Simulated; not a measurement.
# GdB2: the cost of one run

Program: an electronic-structure code. Level of theory: DFT HSE06, scalar-relativistic, plane waves, PAW (the target; the first runs use scalar-relativistic PBE+U). These are calculated values, not measurements.

**1. The system as given**

It takes space group P6/mmm (No. 191, hexagonal). Conventional cell: a = 3.430 Å, b = 3.430 Å, c = 3.714 Å, α = 90.00°, β = 90.00°, γ = 120.00°. Around Gd (site symmetry 6/mmm) lie 12 B at 2.71 Å. B (site symmetry -6m2) is surrounded by 3 B at 1.98 Å and 6 Gd at 2.71 Å.

Coordinates:

```
Gd B
1.0
     3.42981    0.00000    0.00000
    -1.71490    2.97030    0.00000
     0.00000    0.00000    3.71367
Gd B
1 2
Direct
  0.00000 0.00000 0.00000
  0.33333 0.66667 0.50000
  0.66667 0.33333 0.50000
```

The moments start at Gd 7.00 μB.

**2. Seeding the open shells on a coarse mesh**

Input file input.yaml:

```yaml
crystal:
  lattice:
    - [3.4298075416, 0.0, 0.0]
    - [-1.7149037708, 2.9703004611, 0.0]
    - [0.0, 0.0, 3.7136654902]
  atoms:
    - { symbol: Gd, position: [0.0, 0.0, 0.0], spin: 7.0 }
    - { symbol: B, position: [0.3333333333, 0.6666666667, 0.5] }
    - { symbol: B, position: [0.6666666667, 0.3333333333, 0.5] }
basis:
  ecutwfc: 420
  ecutrho_ratio: 4
kpoints:
  mp_grid: { grid: [5, 5, 4] }
hamiltonian:
  xc: pbe
  hubbard: { sites: [{ species: Gd, l: f, u_eff: 6.0 }] }
scf:
  occupations: { method: gaussian, width: 0.05 }
output:
  forces: true
  stress: true
  eigenvalues: true
  populations: true
  hubbard: { sites: [{ species: Gd, l: f }] }
magnetization:
  spin_polarized: true
```

Command:

```bash
$ dft run input.yaml --threads 4 --pin off --max-ram 8192MiB --backend cpu --events-out ev --progress --plain --runs-dir out
```

Q: Estimate wall time and peak memory on 4 threads of Intel Xeon Platinum 8175M at 2.50GHz (Skylake/Cascade Lake), shared host.

About 2.7 s, with a peak of 0.42 GiB.
